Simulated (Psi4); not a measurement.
**GaH2O (SMILES [O][GaH2]) at UCAM-B3LYP/cc-pVTZ-DK (sfX2C, sweep point 2)**

What is the vertical electron affinity of GaH2O at UCAM-B3LYP/cc-pVTZ-DK (sfX2C, sweep point 2)? 

The results are computed with Psi4 1.11.

## (1) The structure to begin with

The species is GaH2O (4 atoms), meant as a doublet with charge 0. As SMILES, `[O][GaH2]`. Geometry: relaxed at PBE0-D4/def2-TZVP.

Bond lengths: O1–Ga2 1.794 Å, Ga2–H3 1.556 Å, Ga2–H4 1.556 Å. Angles: O1–Ga2–H3 114.9°, O1–Ga2–H4 114.9°, H3–Ga2–H4 130.2°.

## (2) The energy at UCAM-B3LYP/cc-pVTZ-DK (sfX2C, sweep point 2)

The input, input.in:

```
memory 1.6 GB

molecule {
  0 2
  O     -1.67373043    -0.93465854     2.49840691
  Ga     0.14891042     0.03684966    -0.19067337
  H     -1.27594308    -0.07710083    -2.75956706
  H      2.90564289     0.86095922     0.41328310
  units au
  symmetry c1
}

set basis cc-pVTZ-DK
set reference uks
set puream true
set scf_type pk
set dft_radial_points 99
set dft_spherical_points 590
set maxiter 150
set relativistic x2c

energy('cam-b3lyp')
print_variables()
```

Launch:

```bash
psi4 -n 1 input.in input.out
```

input.out:

```text
[...]
  Running in c1 symmetry.
[...]
  Nuclear repulsion =   97.412422003598010
[...]
  Multiplicity = 2
[...]
  Nalpha       = 21
  Nbeta        = 20
[...]
    Number of basis functions: 101
[...]
    WARNING: The X2C and Dirac Hamiltonians have substatially different eigenvalues!
             This is probably caused by the recontraction of the basis set.
[...]
   @UKS iter   1: -2019.01495316482874   -2.46493e+00   2.10533e-02 DIIS/ADIIS
[...]
   @UKS iter  11: -2020.42328810955109   -2.51507e-08   2.03493e-07 DIIS
[...]
   @S^2 Observed:                7.549819832E-01
[...]
    Orbital Energies [Eh]
    ---------------------
    Alpha Occupied:
       1A   -377.380319     2A    -47.096046     3A    -41.008622
       4A    -41.004473     5A    -41.004418     6A    -19.258919
       7A     -5.774157     8A     -3.928065     9A     -3.918002
      10A     -3.917221    11A     -1.048814    12A     -0.915847
      13A     -0.913074    14A     -0.911283    15A     -0.909098
      16A     -0.896154    17A     -0.542971    18A     -0.475709
      19A     -0.414332    20A     -0.402977    21A     -0.384287
    Alpha Virtual:
      22A     -0.020605    23A      0.046607    24A      0.067422
      25A      0.096765    26A      0.123119    27A      0.212856
[...]
  @UKS Final Energy: -2020.42328810955109
   => Energetics <=
    Nuclear Repulsion Energy =             97.4124220035980102
    One-Electron Energy =               -3006.2864800922343420
    Two-Electron Energy =                 954.7686152085863114
    DFT Exchange-Correlation Energy =     -66.3178452295009180
    Empirical Dispersion Energy =           0.0000000000000000
    VV10 Nonlocal Energy =                  0.0000000000000000
    Total Energy =                      -2020.4232881095513221
[...]
 Multipole Moments:
 ------------------------------------------------------------------------------------
     Multipole            Electronic (a.u.)      Nuclear  (a.u.)        Total (a.u.)
 ------------------------------------------------------------------------------------
 L = 1.  Multiply by 2.5417464519 to convert [e a0] to [Debye]
 Dipole X            :          0.5614191           -0.1334359            0.4279831
 Dipole Y            :          0.2990791           -0.0709995            0.2280796
 Dipole Z            :         -0.8283820            0.1969127           -0.6314693
 Magnitude           :                                                    0.7962056
[...]
```

Wall time 53 s (1 thread of Intel Xeon at 2.60GHz (Ice Lake), shared host); peak memory 1.6 GiB.

## (3) The singlet anion, same level

The input, input.inp:

```
memory 1.6 GB

molecule geom {
  -1 1
  O     -1.67373043    -0.93465854     2.49840691
  Ga     0.14891042     0.03684966    -0.19067337
  H     -1.27594308    -0.07710083    -2.75956706
  H      2.90564289     0.86095922     0.41328310
  units au
  symmetry c1
}

set {
  basis                cc-pVTZ-DK
  puream               true
  scf_type             pk
  dft_radial_points    99
  dft_spherical_points 590
  relativistic         x2c
}

E, wfn = energy("cam-b3lyp", return_wfn=True)
```

Launch:

```bash
psi4 -n 1 input.inp input.out
```

input.out:

```text
[...]
  Running in c1 symmetry.
[...]
  Nuclear repulsion =   97.412422003598010
[...]
  Multiplicity = 1
[...]
  Nalpha       = 21
  Nbeta        = 21
[...]
    Number of basis functions: 101
[...]
    WARNING: The X2C and Dirac Hamiltonians have substatially different eigenvalues!
             This is probably caused by the recontraction of the basis set.
[...]
   @RKS iter   1: -2018.93338049352997   -2.38336e+00   2.15445e-02 ADIIS/DIIS
[...]
   @RKS iter  10: -2020.49121380567158   -8.89952e-08   6.93099e-07 DIIS
[...]
    Orbital Energies [Eh]
    ---------------------
    Doubly Occupied:
       1A   -377.122736     2A    -46.838380     3A    -40.751258
       4A    -40.747148     5A    -40.746221     6A    -18.896928
       7A     -5.516187     8A     -3.670180     9A     -3.660987
      10A     -3.657899    11A     -0.700517    12A     -0.659447
      13A     -0.655202    14A     -0.653333    15A     -0.650947
      16A     -0.615278    17A     -0.297968    18A     -0.181121
      19A     -0.101977    20A     -0.066765    21A     -0.050998
[...]
  @RKS Final Energy: -2020.49121380567158
   => Energetics <=
    Nuclear Repulsion Energy =             97.4124220035980102
    One-Electron Energy =               -3017.4303819212723283
    Two-Electron Energy =                 965.9871845611902472
    DFT Exchange-Correlation Energy =     -66.4604384491871656
    Empirical Dispersion Energy =           0.0000000000000000
    VV10 Nonlocal Energy =                  0.0000000000000000
    Total Energy =                      -2020.4912138056715776
[...]
 Multipole Moments:
 ------------------------------------------------------------------------------------
     Multipole            Electronic (a.u.)      Nuclear  (a.u.)        Total (a.u.)
 ------------------------------------------------------------------------------------
 L = 1.  Multiply by 2.5417464519 to convert [e a0] to [Debye]
 Dipole X            :          0.9858007           -0.1334359            0.8523648
 Dipole Y            :          0.5253008           -0.0709995            0.4543013
 Dipole Z            :         -1.4545954            0.1969127           -1.2576827
 Magnitude           :                                                    1.5857746
[...]
```

Run time: 41 s. Hardware: 1 thread of Intel Xeon at 2.60GHz (Ice Lake), shared host; peak memory 1.6 GiB.

## (4) What came out

At UCAM-B3LYP/cc-pVTZ-DK (sfX2C, sweep point 2):

| quantity | value |
| --- | --- |
| doublet GaH2O: total energy | -2020.42329 Eh |
| doublet GaH2O: dipole moment | 2.02 D |
| doublet GaH2O: HOMO energy (highest over α and β) | -10.22 eV |
| doublet GaH2O: LUMO energy (lowest over α and β) | -2.59 eV |
| doublet GaH2O: ⟨S²⟩ | 0.755 |
| singlet anion: total energy | -2020.49121 Eh |
| singlet anion: HOMO energy | -1.39 eV |
| singlet anion: LUMO energy | 5.25 eV |
| singlet anion: HOMO–LUMO gap (to an unbound level, set by the basis) | 6.64 eV |
| vertical electron affinity (to the singlet anion) | 1.848 eV |

In words: At fixed nuclei the extra electron is bound by 1.85 eV (43 kcal/mol).
